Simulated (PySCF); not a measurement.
# Li···Ca···H2N: magnetic exchange

What do calculations give for the magnetic exchange of Li···Ca···H2N?

Computed with PySCF 2.14.0 and routines of our own; the level stands in each step. Atoms count from 0.

## 1. The starting structure

5 atoms, charge 0, high-spin multiplicity 3; geometry from: GFN2-xTB fragments, placed rigidly.

The system (radical pair across a spacer): Li···Ca···H2N. The radical centres are 7.71 Å apart, face to face; the spin sites are atom 0 (1 unpaired) and atoms 1, 2, 3 (1 unpaired).

## 2. Magnetic exchange: CASSCF and SC-NEVPT2/def2-TZVP (2,2)

What the job is given:

```
{"job": {"kind": "cas", "basis": "def2-TZVP", "active": "magnetic", "zfs": true}, "charge": 0, "high_spin_multiplicity": 3, "spin_sites": [[[0], 1], [[1, 2, 3], 1]]}
Li    -0.000000     0.233100    -5.479600
N     -0.000000     0.233100     2.234400
H      0.830100    -0.349700     2.234400
H     -0.830000    -0.349700     2.234400
Ca    -0.000000     0.233100    -1.223600
```

Method: CASSCF and SC-NEVPT2/def2-TZVP spin states, gas phase.

Run with:

```console
> OMP_NUM_THREADS=1 python exch_run.py task.json out
```

One launch serves the whole session: the jobs run in the order shown.

What it wrote:

```text
start orbitals: natural orbitals of the high-spin HF determinant (converged)
active space: 2 electrons in 2 orbitals, 15 closed; orbitals optimised for multiplicities 3 1
macro   0  E = -739.7518448023  dE =  0.000e+00  |g| = 8.636e-02
macro   1  E = -739.7571721564  dE = -5.327e-03  |g| = 3.979e-02
macro   2  E = -739.7583824492  dE = -1.210e-03  |g| = 2.355e-02
macro   3  E = -739.7587312009  dE = -3.488e-04  |g| = 9.910e-03
macro   4  E = -739.7588028270  dE = -7.163e-05  |g| = 6.703e-03
macro   5  E = -739.7588422693  dE = -3.944e-05  |g| = 5.439e-03
macro   6  E = -739.7588608353  dE = -1.857e-05  |g| = 3.620e-03
macro   7  E = -739.7588689452  dE = -8.110e-06  |g| = 1.946e-03
macro   8  E = -739.7588722547  dE = -3.310e-06  |g| = 1.341e-03
macro   9  E = -739.7588735350  dE = -1.280e-06  |g| = 8.464e-04
macro  10  E = -739.7588738616  dE = -3.266e-07  |g| = 3.650e-04
macro  11  E = -739.7588739234  dE = -6.173e-08  |g| = 1.397e-04
CASSCF converged, mean energy = -739.7588739234
2S+1 = 3  root 0  E(CAS) = -739.75691800  E(NEVPT2) = -740.17992831  occupations 1.000 1.000
2S+1 = 1  root 0  E(CAS) = -739.76082985  E(NEVPT2) = -740.18559668  occupations 1.239 0.761
2S+1 = 1  root 1  E(CAS) = -739.52244860  E(NEVPT2) = -740.28298465  occupations 1.999 0.001
2S+1 = 1  root 2  E(CAS) = -739.30119982  E(NEVPT2) = -739.76555883  occupations 2.000 0.000
D(spin-spin) = -0.0123 cm-1, E/D = 0.002
D(spin-orbit) = -0.0000 cm-1, D(total) = -0.0123 cm-1, E/D = 0.003
```

Wall time 2 s (1 thread of AMD EPYC 9B14, shared host).


Mulliken spin populations of the high-spin state:

```csv
atom,value (e)
Li0,0.93
N1,0.96
H2,0.01
H3,0.01
Ca4,0.10
```

## 3. Magnetic exchange: HF/def2-TZVP

What the job is given:

```
{"job": {"kind": "bs", "xc": "HF", "basis": "def2-TZVP", "rks": true}, "charge": 0, "high_spin_multiplicity": 3, "spin_sites": [[[0], 1], [[1, 2, 3], 1]]}
Li    -0.000000     0.233100    -5.479600
N     -0.000000     0.233100     2.234400
H      0.830100    -0.349700     2.234400
H     -0.830000    -0.349700     2.234400
Ca    -0.000000     0.233100    -1.223600
```

Level: HF/def2-TZVP high-spin, broken-symmetry and restricted single points, gas phase.

What it wrote:

```text
high-spin state, multiplicity 3
final grid: 45664 points
cycle   1  E = -739.6614486472  dE = -2.471e-01  |g| = 2.875e-01  |ddm| = 1.322e+00
cycle   2  E = -739.6873175718  dE = -2.587e-02  |g| = 3.060e-01  |ddm| = 6.616e-01
cycle   3  E = -739.7327336073  dE = -4.542e-02  |g| = 5.487e-02  |ddm| = 2.177e-01
cycle   4  E = -739.7423974990  dE = -9.664e-03  |g| = 4.600e-02  |ddm| = 1.663e-01
cycle   5  E = -739.7524214067  dE = -1.002e-02  |g| = 3.317e-02  |ddm| = 1.998e-01
cycle   6  E = -739.7604633811  dE = -8.042e-03  |g| = 1.398e-02  |ddm| = 2.751e-01
cycle   7  E = -739.7617830297  dE = -1.320e-03  |g| = 1.637e-02  |ddm| = 9.745e-02
cycle   8  E = -739.7627243816  dE = -9.414e-04  |g| = 7.420e-03  |ddm| = 8.050e-02
cycle   9  E = -739.7631676879  dE = -4.433e-04  |g| = 7.923e-03  |ddm| = 7.449e-02
cycle  10  E = -739.7633733713  dE = -2.057e-04  |g| = 2.519e-03  |ddm| = 4.831e-02
cycle  11  E = -739.7634193288  dE = -4.596e-05  |g| = 2.912e-03  |ddm| = 1.915e-02
cycle  12  E = -739.7634932523  dE = -7.392e-05  |g| = 1.903e-03  |ddm| = 2.713e-02
cycle  13  E = -739.7635773957  dE = -8.414e-05  |g| = 1.266e-03  |ddm| = 3.921e-02
cycle  14  E = -739.7636236801  dE = -4.628e-05  |g| = 1.103e-03  |ddm| = 2.668e-02
cycle  15  E = -739.7636632909  dE = -3.961e-05  |g| = 9.544e-04  |ddm| = 2.591e-02
cycle  16  E = -739.7637060209  dE = -4.273e-05  |g| = 7.733e-04  |ddm| = 3.292e-02
cycle  17  E = -739.7637500382  dE = -4.402e-05  |g| = 4.218e-04  |ddm| = 5.368e-02
cycle  18  E = -739.7637556552  dE = -5.617e-06  |g| = 2.484e-04  |ddm| = 1.621e-02
cycle  19  E = -739.7637567886  dE = -1.133e-06  |g| = 1.244e-04  |ddm| = 5.438e-03
cycle  20  E = -739.7637572549  dE = -4.663e-07  |g| = 6.401e-05  |ddm| = 7.689e-03
cycle  21  E = -739.7637572802  dE = -2.532e-08  |g| = 2.646e-05  |ddm| = 1.877e-03
cycle  22  E = -739.7637572930  dE = -1.284e-08  |g| = 1.400e-05  |ddm| = 8.983e-04
cycle  23  E = -739.7637572947  dE = -1.635e-09  |g| = 8.467e-06  |ddm| = 1.275e-04
converged SCF energy = -739.7637572947

broken-symmetry state, M_S = 0, start: spins of the second site flipped
final grid: 45664 points
cycle   1  E = -739.7628297548  dE = -1.238e-02  |g| = 3.514e-02  |ddm| = 1.616e-01
cycle   2  E = -739.7653334779  dE = -2.504e-03  |g| = 1.803e-02  |ddm| = 8.761e-02
cycle   3  E = -739.7670170179  dE = -1.684e-03  |g| = 1.133e-02  |ddm| = 9.773e-02
cycle   4  E = -739.7679415315  dE = -9.245e-04  |g| = 9.655e-03  |ddm| = 6.543e-02
cycle   5  E = -739.7693271685  dE = -1.386e-03  |g| = 7.262e-03  |ddm| = 1.145e-01
cycle   6  E = -739.7705857491  dE = -1.259e-03  |g| = 3.420e-03  |ddm| = 1.629e-01
cycle   7  E = -739.7707320241  dE = -1.463e-04  |g| = 1.963e-03  |ddm| = 3.872e-02
cycle   8  E = -739.7707921486  dE = -6.012e-05  |g| = 1.142e-03  |ddm| = 3.343e-02
cycle   9  E = -739.7708094186  dE = -1.727e-05  |g| = 7.364e-04  |ddm| = 1.231e-02
cycle  10  E = -739.7708175653  dE = -8.147e-06  |g| = 5.529e-04  |ddm| = 8.032e-03
cycle  11  E = -739.7708243441  dE = -6.779e-06  |g| = 3.481e-04  |ddm| = 1.023e-02
cycle  12  E = -739.7708265742  dE = -2.230e-06  |g| = 2.713e-04  |ddm| = 6.488e-03
cycle  13  E = -739.7708278459  dE = -1.272e-06  |g| = 1.972e-04  |ddm| = 4.997e-03
cycle  14  E = -739.7708285651  dE = -7.192e-07  |g| = 1.382e-04  |ddm| = 3.136e-03
cycle  15  E = -739.7708289857  dE = -4.206e-07  |g| = 8.583e-05  |ddm| = 2.787e-03
cycle  16  E = -739.7708291321  dE = -1.464e-07  |g| = 4.677e-05  |ddm| = 2.104e-03
cycle  17  E = -739.7708291562  dE = -2.411e-08  |g| = 1.854e-05  |ddm| = 7.857e-04
cycle  18  E = -739.7708291584  dE = -2.192e-09  |g| = 1.023e-05  |ddm| = 2.085e-04
converged SCF energy = -739.7708291584

<S^2> high spin = 2.2488, broken symmetry = 1.2074
E(HS) - E(BS) = 1552.09 cm-1
J_noodleman = -1552.09 cm-1
J_unprojected = -776.05 cm-1
J_yamaguchi = -1490.43 cm-1

restricted closed-shell singlet
final grid: 45664 points
cycle   1  E = -738.7011757926  dE =  8.270e-01  |g| = 1.326e+00  |ddm| = 2.201e+00
cycle   2  E = -738.2955383339  dE =  4.056e-01  |g| = 2.215e+00  |ddm| = 2.934e+00
cycle   3  E = -739.5013461828  dE = -1.206e+00  |g| = 7.356e-01  |ddm| = 1.498e+00
cycle   4  E = -739.6829638628  dE = -1.816e-01  |g| = 2.654e-01  |ddm| = 6.713e-01
cycle   5  E = -739.7307414820  dE = -4.778e-02  |g| = 4.455e-02  |ddm| = 5.655e-01
cycle   6  E = -739.7356664528  dE = -4.925e-03  |g| = 2.491e-02  |ddm| = 2.295e-01
cycle   7  E = -739.7363582590  dE = -6.918e-04  |g| = 1.812e-02  |ddm| = 9.106e-02
cycle   8  E = -739.7365356099  dE = -1.774e-04  |g| = 8.963e-03  |ddm| = 3.990e-02
cycle   9  E = -739.7365754580  dE = -3.985e-05  |g| = 3.572e-03  |ddm| = 1.862e-02
cycle  10  E = -739.7365814899  dE = -6.032e-06  |g| = 4.414e-04  |ddm| = 8.465e-03
cycle  11  E = -739.7365817227  dE = -2.328e-07  |g| = 1.539e-04  |ddm| = 1.416e-03
cycle  12  E = -739.7365817540  dE = -3.128e-08  |g| = 6.801e-05  |ddm| = 4.070e-04
cycle  13  E = -739.7365817626  dE = -8.634e-09  |g| = 3.041e-05  |ddm| = 2.580e-04
converged SCF energy = -739.7365817626
```

Run time: 1 s. Hardware: 1 thread of AMD EPYC 9B14, shared host.

The high-spin determinant is itself spin-contaminated (⟨S²⟩ 2.25 against 2.00), which the projection doesn't allow for.

In short:

```csv
quantity,value
J (Yamaguchi),-1490 cm⁻¹
"low less high spin, projected",-9.6 kcal/mol
closed shell less high spin (no spin gap: the broken-symmetry state lies far lower),17.1 kcal/mol
```

## 4. Magnetic exchange: CAM-B3LYP/def2-TZVP

What the job is given:

```
{"job": {"kind": "bs", "xc": "CAM-B3LYP", "grid": 1, "basis": "def2-TZVP", "rks": true}, "charge": 0, "high_spin_multiplicity": 3, "spin_sites": [[[0], 1], [[1, 2, 3], 1]]}
Li    -0.000000     0.233100    -5.479600
N     -0.000000     0.233100     2.234400
H      0.830100    -0.349700     2.234400
H     -0.830000    -0.349700     2.234400
Ca    -0.000000     0.233100    -1.223600
```

With the program's defaults for keys left out, this is: CAM-B3LYP/def2-TZVP high-spin, broken-symmetry and restricted single points, gas phase.

What it wrote:

```text
high-spin state, multiplicity 3
final grid: 22480 points
cycle   1  E = -740.9394567762  dE = -1.846e-02  |g| = 5.192e-02  |ddm| = 3.628e-01
cycle   2  E = -740.9425547017  dE = -3.098e-03  |g| = 4.516e-02  |ddm| = 1.370e-01
cycle   3  E = -740.9443137660  dE = -1.759e-03  |g| = 2.010e-02  |ddm| = 6.765e-02
cycle   4  E = -740.9459040525  dE = -1.590e-03  |g| = 7.715e-03  |ddm| = 1.144e-01
cycle   5  E = -740.9464852195  dE = -5.812e-04  |g| = 3.640e-03  |ddm| = 8.462e-02
cycle   6  E = -740.9466162096  dE = -1.310e-04  |g| = 1.663e-03  |ddm| = 4.174e-02
cycle   7  E = -740.9466452847  dE = -2.908e-05  |g| = 8.530e-04  |ddm| = 1.983e-02
cycle   8  E = -740.9466507474  dE = -5.463e-06  |g| = 3.637e-04  |ddm| = 8.281e-03
cycle   9  E = -740.9466520658  dE = -1.318e-06  |g| = 1.630e-04  |ddm| = 4.037e-03
cycle  10  E = -740.9466523174  dE = -2.515e-07  |g| = 7.342e-05  |ddm| = 1.586e-03
cycle  11  E = -740.9466523727  dE = -5.539e-08  |g| = 3.222e-05  |ddm| = 8.011e-04
cycle  12  E = -740.9466523799  dE = -7.191e-09  |g| = 1.443e-05  |ddm| = 2.843e-04
converged SCF energy = -740.9466523799

broken-symmetry state, M_S = 0, start: spins of the second site flipped
final grid: 22480 points
cycle   1  E = -740.9546892450  dE = -1.372e-02  |g| = 2.628e-02  |ddm| = 2.624e-01
cycle   2  E = -740.9582226807  dE = -3.533e-03  |g| = 2.001e-02  |ddm| = 1.355e-01
cycle   3  E = -740.9592344076  dE = -1.012e-03  |g| = 1.823e-02  |ddm| = 6.635e-02
cycle   4  E = -740.9604648650  dE = -1.230e-03  |g| = 6.970e-03  |ddm| = 9.965e-02
cycle   5  E = -740.9608486171  dE = -3.838e-04  |g| = 4.990e-03  |ddm| = 5.898e-02
cycle   6  E = -740.9610492176  dE = -2.006e-04  |g| = 3.096e-03  |ddm| = 5.002e-02
cycle   7  E = -740.9611311439  dE = -8.193e-05  |g| = 1.742e-03  |ddm| = 3.528e-02
cycle   8  E = -740.9611565526  dE = -2.541e-05  |g| = 6.900e-04  |ddm| = 2.268e-02
cycle   9  E = -740.9611610863  dE = -4.534e-06  |g| = 2.256e-04  |ddm| = 1.084e-02
cycle  10  E = -740.9611614383  dE = -3.519e-07  |g| = 9.084e-05  |ddm| = 2.379e-03
cycle  11  E = -740.9611615040  dE = -6.575e-08  |g| = 4.364e-05  |ddm| = 7.993e-04
cycle  12  E = -740.9611615243  dE = -2.028e-08  |g| = 3.300e-05  |ddm| = 5.038e-04
cycle  13  E = -740.9611615300  dE = -5.683e-09  |g| = 1.304e-05  |ddm| = 3.186e-04
converged SCF energy = -740.9611615300

<S^2> high spin = 2.0496, broken symmetry = 0.5685
E(HS) - E(BS) = 3184.39 cm-1
J_noodleman = -3184.39 cm-1
J_unprojected = -1592.20 cm-1
J_yamaguchi = -2149.89 cm-1

restricted closed-shell singlet
final grid: 22480 points
cycle   1  E = -737.0907538826  dE =  3.771e+00  |g| = 2.189e+00  |ddm| = 2.605e+00
cycle   2  E = -734.8340389720  dE =  2.257e+00  |g| = 4.617e+00  |ddm| = 3.948e+00
cycle   3  E = -738.9879527736  dE = -4.154e+00  |g| = 2.345e+00  |ddm| = 3.128e+00
cycle   4  E = -740.2923684438  dE = -1.304e+00  |g| = 1.244e+00  |ddm| = 1.889e+00
cycle   5  E = -740.7812034097  dE = -4.888e-01  |g| = 5.771e-01  |ddm| = 1.280e+00
cycle   6  E = -740.9367734701  dE = -1.556e-01  |g| = 1.383e-01  |ddm| = 8.819e-01
cycle   7  E = -740.9561076074  dE = -1.933e-02  |g| = 6.854e-02  |ddm| = 4.361e-01
cycle   8  E = -740.9565690416  dE = -4.614e-04  |g| = 7.779e-02  |ddm| = 1.455e-01
cycle   9  E = -740.9577985136  dE = -1.229e-03  |g| = 4.620e-02  |ddm| = 4.595e-02
cycle  10  E = -740.9586462865  dE = -8.478e-04  |g| = 5.377e-03  |ddm| = 9.509e-02
cycle  11  E = -740.9586684827  dE = -2.220e-05  |g| = 2.328e-03  |ddm| = 1.432e-02
cycle  12  E = -740.9586723165  dE = -3.834e-06  |g| = 7.568e-04  |ddm| = 6.482e-03
cycle  13  E = -740.9586727472  dE = -4.307e-07  |g| = 1.705e-04  |ddm| = 2.337e-03
cycle  14  E = -740.9586727961  dE = -4.891e-08  |g| = 4.570e-05  |ddm| = 8.769e-04
cycle  15  E = -740.9586728005  dE = -4.341e-09  |g| = 1.203e-05  |ddm| = 2.349e-04
converged SCF energy = -740.9586728005
```

Wall time 4.5 s (1 thread of AMD EPYC 9B14, shared host); peak memory 0.31 GiB.

Key values:

```csv
quantity,value
J (Yamaguchi),-2150 cm⁻¹
"low less high spin, projected",-12.6 kcal/mol
closed shell less high spin,-7.5 kcal/mol
```

## 5. Magnetic exchange: CASSCF and SC-NEVPT2/def2-TZVP (4,4)

What the job is given:

```
{"job": {"kind": "cas", "basis": "def2-TZVP", "active": "natural", "max": 6, "thr": 0.008, "zfs": false}, "charge": 0, "high_spin_multiplicity": 3, "spin_sites": [[[0], 1], [[1, 2, 3], 1]]}
Li    -0.000000     0.233100    -5.479600
N     -0.000000     0.233100     2.234400
H      0.830100    -0.349700     2.234400
H     -0.830000    -0.349700     2.234400
Ca    -0.000000     0.233100    -1.223600
```

Level: CASSCF and SC-NEVPT2/def2-TZVP spin states, gas phase.

What it wrote:

```text
start orbitals: natural orbitals of the high-spin HF determinant (converged)
active space: 4 electrons in 4 orbitals, 14 closed; orbitals optimised for multiplicities 3 1
macro   0  E = -739.7723371979  dE =  0.000e+00  |g| = 4.599e-02
macro   1  E = -739.7740440077  dE = -1.707e-03  |g| = 2.491e-02
macro   2  E = -739.7750473153  dE = -1.003e-03  |g| = 1.849e-02
macro   3  E = -739.7753717470  dE = -3.244e-04  |g| = 1.408e-02
macro   4  E = -739.7760780642  dE = -7.063e-04  |g| = 1.684e-02
macro   5  E = -739.7762155605  dE = -1.375e-04  |g| = 1.053e-02
macro   6  E = -739.7763507756  dE = -1.352e-04  |g| = 5.300e-03
macro   7  E = -739.7764094386  dE = -5.866e-05  |g| = 5.198e-03
macro   8  E = -739.7764395135  dE = -3.007e-05  |g| = 4.295e-03
macro   9  E = -739.7764619914  dE = -2.248e-05  |g| = 3.223e-03
macro  10  E = -739.7764763654  dE = -1.437e-05  |g| = 2.672e-03
macro  11  E = -739.7764830421  dE = -6.677e-06  |g| = 1.825e-03
macro  12  E = -739.7764853250  dE = -2.283e-06  |g| = 9.706e-04
macro  13  E = -739.7764859415  dE = -6.165e-07  |g| = 5.636e-04
macro  14  E = -739.7764861512  dE = -2.097e-07  |g| = 3.672e-04
macro  15  E = -739.7764862312  dE = -7.996e-08  |g| = 2.018e-04
CASSCF converged, mean energy = -739.7764862312
2S+1 = 3  root 0  E(CAS) = -739.76917030  E(NEVPT2) = -740.18390829  occupations 1.863 1.019 0.983 0.135
2S+1 = 1  root 0  E(CAS) = -739.78380216  E(NEVPT2) = -740.20013384  occupations 1.884 1.587 0.415 0.113
```

It took 0.5 s on 1 thread of AMD EPYC 9B14, shared host; peak memory 0.31 GiB.

In short:

```csv
quantity,value
J (CASSCF),-1606 cm⁻¹
J (NEVPT2),-1781 cm⁻¹
low less high spin (NEVPT2),-10.2 kcal/mol
diradical index y0,0.42
```

[end of part 1 of 2]
